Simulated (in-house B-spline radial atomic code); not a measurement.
**Fm⁶⁴⁺: excited configurations in jj coupling**

Aim: the energies of several excited configurations of Fm⁶⁴⁺ above a reference configuration, each from its own self-consistent run.

Method: Dirac-Hartree-Fock, average of configuration, Fermi nucleus, basis-set limit. Code: in-house B-spline radial atomic code version 1.

**1. What is computed**

| Item | Value |
| --- | --- |
| element | fermium (Z = 100) |
| charge | +64 |
| electrons | 36 |
| configuration | 1s2 2s2 2p6 3s2 3p6 3d10 4s2 4p6 |
| Hamiltonian | Dirac-Coulomb |
| nucleus | Fermi, rms radius 5.885 fm |

The run's settings:

```ini
Z = 100
electrons = 36.0
configuration = 1s2 2s2 2p6 3s2 3p6 3d10 4s2 4p6
hamiltonian = dirac
method = hf
spin_polarised = False
nucleus = fermi
rms_radius = 5.885171946257791
mass_number = 257
atomic_mass = 257.095105419
speed_of_light = 137.035999084
```

This reference run was done before. Its total energy is -31375.884325 hartree, and its levels are (the highest eight at most):

```
orbital  occupation  energy (eV)  <r> (bohr)
  3s1/2           2     -11059.9      0.1274
  3p1/2           2     -10648.7      0.1190
  3p3/2           4     -9206.02      0.1378
  3d3/2           4     -8589.10      0.1184
  3d5/2           6     -8310.77      0.1238
  4s1/2           2     -5280.94      0.2560
  4p1/2           2     -5081.91      0.2507
  4p3/2           4     -4592.60      0.2780
```

**2. Configuration 1s2 2s2 2p6 3s2 3p6 3d10 4s2 4p-2 4p+3 4f+1**

In configurations, a minus sign after the shell means j = l − 1/2 and a plus sign j = l + 1/2; the count of electrons follows.

Settings: those of step 1 with these lines changed.

```diff
@@ -2,3 +2,3 @@
 electrons = 36.0
-configuration = 1s2 2s2 2p6 3s2 3p6 3d10 4s2 4p6
+configuration = 1s2 2s2 2p6 3s2 3p6 3d10 4s2 4p-2 4p+3 4f+1
 hamiltonian = dirac
```

Results of the run (chosen fields of its result record, rounded):

```text
{
  "status": "converged",
  "iterations": 8,
  "energy [hartree]": {"total": -31350.6572637, "kinetic": 41256.4506255, "nuclear": -77441.7756493, "coulomb": 5217.10791455, "exact_exchange": -382.440154426},
  "breit [hartree]": {"gaunt": 54.30867, "retardation": -5.476629, "frequency_dependence": -1.491079},
  "qed [hartree]": {"self_energy": 49.20675, "uehling": -14.09371, "wichmann_kroll": 0.8185569},
  "recoil [hartree]": 0.03873739,
  "total_with_corrections [hartree]": -31267.3459626,
  "orbitals [hartree, bohr; first row names the columns]": [
    ["name", "occ", "eps", "<r>"],
    ["1s1/2", 2.0, -5402.1532, 0.012005],
    ["2s1/2", 2.0, -1166.3348, 0.049393],
    ["2p1/2", 2.0, -1132.4102, 0.039505],
    ["2p3/2", 4.0, -916.74342, 0.050799],
    ["3s1/2", 2.0, -406.06226, 0.12745],
    ["3p1/2", 2.0, -390.98181, 0.11898],
    ["3p3/2", 4.0, -337.93115, 0.13799],
    ["3d3/2", 4.0, -315.28596, 0.11832],
    ["3d5/2", 6.0, -305.13051, 0.12381],
    ["4s1/2", 2.0, -193.60076, 0.25615],
    ["4p1/2", 2.0, -186.45464, 0.25091],
    ["4p3/2", 3.0, -168.60426, 0.27804],
    ["4f7/2", 1.0, -143.55647, 0.24538]
  ],
  "sum_r [bohr^k]": {"-1": 774.7136, "1": 4.759605, "2": 0.9764945},
  "energy_minus_base [hartree]": 25.2270615,
  "energy_minus_base_with_corrections [hartree]": 25.0323833
}
```

It took 0.74 s on 1 thread, shared host.

energy_minus_base is the energy less that of the reference run.

Radial density 4πr²n(r) and radial functions P(r) = rR(r):

```
r (bohr)      4πr²n    4p3/2   4f7/2
 0.00102      37.37   0.0102  0.0000
 0.00146      56.25   0.0194  0.0000
 0.00209      81.32   0.0366  0.0000
 0.00300      111.4   0.0685  0.0000
 0.00431      141.2   0.1257  0.0000
 0.00619      160.8   0.2233  0.0001
 0.00888      161.2   0.3789  0.0005
  0.0127      146.7   0.5987  0.0019
  0.0183      143.5   0.8589  0.0069
  0.0263      172.7   1.0292  0.0240
  0.0377      193.6   0.8666  0.0766
  0.0541      160.6   0.1319  0.2223
  0.0776      152.8  -0.9719  0.5615
   0.111      176.4  -1.3948  1.1708
   0.160      103.2  -0.0574  1.9167
   0.229      55.20   1.9043  2.1907
   0.329      27.59   2.0044  1.5214
   0.472      2.597   0.6956  0.5161
   0.678    0.02190   0.0676  0.0614
   0.973  7.538e-06   0.0012  0.0016
```

Clear maxima of the radial density (full grid of the record): 0.0074, 0.038, 0.11 bohr.

**3. Run with 1s2 2s2 2p6 3s2 3p-1 3p+4 3d10 4s2 4p6 7f-1**

Settings: those of step 2 with these lines changed.

```diff
@@ -2,3 +2,3 @@
 electrons = 36.0
-configuration = 1s2 2s2 2p6 3s2 3p6 3d10 4s2 4p-2 4p+3 4f+1
+configuration = 1s2 2s2 2p6 3s2 3p-1 3p+4 3d10 4s2 4p6 7f-1
 hamiltonian = dirac
```

Result record:

```text
{
  "status": "converged",
  "iterations": 8,
  "energy [hartree]": {"total": -31030.201449, "kinetic": 40768.8949119, "nuclear": -76439.6243444, "coulomb": 5010.86272518, "exact_exchange": -370.334741677},
  "breit [hartree]": {"gaunt": 53.28869, "retardation": -5.388502, "frequency_dependence": -1.54602},
  "qed [hartree]": {"self_energy": 49.12059, "uehling": -14.05185, "wichmann_kroll": 0.8155503},
  "recoil [hartree]": 0.03918821,
  "total_with_corrections [hartree]": -30947.9238018,
  "orbitals [hartree, bohr; first row names the columns]": [
    ["name", "occ", "eps", "<r>"],
    ["1s1/2", 2.0, -5411.309, 0.012003],
    ["2s1/2", 2.0, -1173.7539, 0.04936],
    ["2p1/2", 2.0, -1139.6224, 0.039518],
    ["2p3/2", 4.0, -924.18355, 0.050751],
    ["3s1/2", 2.0, -411.16794, 0.12707],
    ["3p1/2", 1.0, -397.05012, 0.11892],
    ["3p3/2", 4.0, -343.19468, 0.13724],
    ["3d3/2", 4.0, -320.61463, 0.11774],
    ["3d5/2", 6.0, -310.74698, 0.12312],
    ["4s1/2", 2.0, -196.97618, 0.25438],
    ["4p1/2", 2.0, -189.6116, 0.24878],
    ["4p3/2", 4.0, -171.47523, 0.27585],
    ["7f5/2", 1.0, -45.38699, 0.98083]
  ],
  "sum_r [bohr^k]": {"-1": 764.6915, "1": 5.627067, "2": 2.055208},
  "energy_minus_base [hartree]": 345.682876,
  "energy_minus_base_with_corrections [hartree]": 344.454544
}
```

Run time: 0.72 s. Hardware: 1 thread, shared host.

**4. Run with 1s2 2s2 2p6 3s2 3p6 3d-4 3d+5 4s2 4p6 8d-1**

Settings: those of step 3 with these lines changed.

```diff
@@ -2,3 +2,3 @@
 electrons = 36.0
-configuration = 1s2 2s2 2p6 3s2 3p-1 3p+4 3d10 4s2 4p6 7f-1
+configuration = 1s2 2s2 2p6 3s2 3p6 3d-4 3d+5 4s2 4p6 8d-1
 hamiltonian = dirac
```

Result record:

```text
{
  "status": "converged",
  "iterations": 8,
  "energy [hartree]": {"total": -31106.6447211, "kinetic": 41033.636197, "nuclear": -76778.758015, "coulomb": 5012.25042775, "exact_exchange": -373.773330837},
  "breit [hartree]": {"gaunt": 54.12898, "retardation": -5.451561, "frequency_dependence": -1.513592},
  "qed [hartree]": {"self_energy": 49.26093, "uehling": -14.10156, "wichmann_kroll": 0.8190543},
  "recoil [hartree]": 0.03881598,
  "total_with_corrections [hartree]": -31023.4636502,
  "orbitals [hartree, bohr; first row names the columns]": [
    ["name", "occ", "eps", "<r>"],
    ["1s1/2", 2.0, -5409.0034, 0.012005],
    ["2s1/2", 2.0, -1173.4683, 0.049383],
    ["2p1/2", 2.0, -1139.5873, 0.039504],
    ["2p3/2", 4.0, -923.78472, 0.050768],
    ["3s1/2", 2.0, -411.7786, 0.12706],
    ["3p1/2", 2.0, -396.99465, 0.11859],
    ["3p3/2", 4.0, -343.28096, 0.13729],
    ["3d3/2", 4.0, -321.43955, 0.11774],
    ["3d5/2", 5.0, -311.02018, 0.12313],
    ["4s1/2", 2.0, -197.25706, 0.25438],
    ["4p1/2", 2.0, -190.0342, 0.24892],
    ["4p3/2", 4.0, -171.71592, 0.27588],
    ["8d3/2", 1.0, -35.934996, 1.3113]
  ],
  "sum_r [bohr^k]": {"-1": 768.0836, "1": 5.953333, "2": 2.893817},
  "energy_minus_base [hartree]": 269.239604,
  "energy_minus_base_with_corrections [hartree]": 268.914696
}
```

Wall time 0.67 s (1 thread, shared host).

**5. Run with 1s2 2s2 2p6 3s2 3p6 3d10 4s2 4p-1 4p+4 5p+1**

Settings: those of step 4 with these lines changed.

```diff
@@ -2,3 +2,3 @@
 electrons = 36.0
-configuration = 1s2 2s2 2p6 3s2 3p6 3d-4 3d+5 4s2 4p6 8d-1
+configuration = 1s2 2s2 2p6 3s2 3p6 3d10 4s2 4p-1 4p+4 5p+1
 hamiltonian = dirac
```

Result record:

```text
{
  "status": "converged",
  "iterations": 8,
  "energy [hartree]": {"total": -31290.97312, "kinetic": 41150.74168, "nuclear": -77211.4806942, "coulomb": 5150.50855868, "exact_exchange": -380.742664414},
  "breit [hartree]": {"gaunt": 54.22783, "retardation": -5.486142, "frequency_dependence": -1.539075},
  "qed [hartree]": {"self_energy": 49.21972, "uehling": -14.07809, "wichmann_kroll": 0.8175046},
  "recoil [hartree]": 0.03902891,
  "total_with_corrections [hartree]": -31207.772338,
  "orbitals [hartree, bohr; first row names the columns]": [
    ["name", "occ", "eps", "<r>"],
    ["1s1/2", 2.0, -5404.259, 0.012005],
    ["2s1/2", 2.0, -1168.3718, 0.049394],
    ["2p1/2", 2.0, -1134.2614, 0.039514],
    ["2p3/2", 4.0, -918.83595, 0.050795],
    ["3s1/2", 2.0, -408.09679, 0.12735],
    ["3p1/2", 2.0, -392.86363, 0.11906],
    ["3p3/2", 4.0, -339.95618, 0.13769],
    ["3d3/2", 4.0, -317.29793, 0.11823],
    ["3d5/2", 6.0, -307.09541, 0.12367],
    ["4s1/2", 2.0, -194.90403, 0.25546],
    ["4p1/2", 1.0, -187.98418, 0.24994],
    ["4p3/2", 4.0, -169.74077, 0.27718],
    ["5p3/2", 1.0, -101.81395, 0.46646]
  ],
  "sum_r [bohr^k]": {"-1": 772.4104, "1": 4.999566, "2": 1.165032},
  "energy_minus_base [hartree]": 84.9112052,
  "energy_minus_base_with_corrections [hartree]": 84.6060079
}
```

Wall time 0.6 s (1 thread, shared host).

**6. Run with 1s2 2s2 2p6 3s2 3p6 3d-3 3d+6 4s2 4p6 6s1**

Settings: those of step 5 with these lines changed.

```diff
@@ -2,3 +2,3 @@
 electrons = 36.0
-configuration = 1s2 2s2 2p6 3s2 3p6 3d10 4s2 4p-1 4p+4 5p+1
+configuration = 1s2 2s2 2p6 3s2 3p6 3d-3 3d+6 4s2 4p6 6s1
 hamiltonian = dirac
```

Result record:

```text
{
  "status": "converged",
  "iterations": 8,
  "energy [hartree]": {"total": -31135.1312241, "kinetic": 41056.2650617, "nuclear": -76853.4807171, "coulomb": 5035.83921443, "exact_exchange": -373.75478307},
  "breit [hartree]": {"gaunt": 54.0206, "retardation": -5.456171, "frequency_dependence": -1.520046},
  "qed [hartree]": {"self_energy": 49.34639, "uehling": -14.12041, "wichmann_kroll": 0.8200681},
  "recoil [hartree]": 0.03891885,
  "total_with_corrections [hartree]": -31052.0018854,
  "orbitals [hartree, bohr; first row names the columns]": [
    ["name", "occ", "eps", "<r>"],
    ["1s1/2", 2.0, -5408.4698, 0.012005],
    ["2s1/2", 2.0, -1172.9364, 0.049379],
    ["2p1/2", 2.0, -1138.7998, 0.039488],
    ["2p3/2", 4.0, -923.41878, 0.050773],
    ["3s1/2", 2.0, -411.06824, 0.12704],
    ["3p1/2", 2.0, -395.76049, 0.11861],
    ["3p3/2", 4.0, -342.75146, 0.13724],
    ["3d3/2", 3.0, -320.62971, 0.11772],
    ["3d5/2", 6.0, -310.354, 0.1231],
    ["4s1/2", 2.0, -196.54519, 0.25438],
    ["4p1/2", 2.0, -189.25705, 0.24901],
    ["4p3/2", 4.0, -171.01371, 0.27594],
    ["6s1/2", 1.0, -74.623796, 0.65471]
  ],
  "sum_r [bohr^k]": {"-1": 768.8312, "1": 5.302075, "2": 1.446276},
  "energy_minus_base [hartree]": 240.753101,
  "energy_minus_base_with_corrections [hartree]": 240.37646
}
```

It took 0.52 s on 1 thread, shared host.

**7. All configurations in order**

| net move | configuration | energy above the reference (eV) | with Breit, QED, recoil (eV) | largest <r> (bohr) |
| --- | --- | --- | --- | --- |
| 4p3/2 → 4f7/2 | 1s2 2s2 2p6 3s2 3p6 3d10 4s2 4p-2 4p+3 4f+1 | 686.46 | 681.17 | 0.278 |
| 4p1/2 → 5p3/2 | 1s2 2s2 2p6 3s2 3p6 3d10 4s2 4p-1 4p+4 5p+1 | 2310.55 | 2302.25 | 0.466 |
| 3d3/2 → 6s | 1s2 2s2 2p6 3s2 3p6 3d-3 3d+6 4s2 4p6 6s1 | 6551.23 | 6540.98 | 0.655 |
| 3d5/2 → 8d3/2 | 1s2 2s2 2p6 3s2 3p6 3d-4 3d+5 4s2 4p6 8d-1 | 7326.38 | 7317.54 | 1.31 |
| 3p1/2 → 7f5/2 | 1s2 2s2 2p6 3s2 3p-1 3p+4 3d10 4s2 4p6 7f-1 | 9406.51 | 9373.09 | 0.981 |

**Reading.** The lowest of them is 4p3/2 → 4f7/2 at 686.46 eV and the highest 3p1/2 → 7f5/2 at 9406.51 eV. 3 of them lie more than 2 % above the ionisation threshold that Koopmans' theorem gives (4592.60 eV), where such states can decay by emitting an electron. These are averages over configurations, without correlation, not spectroscopic levels.
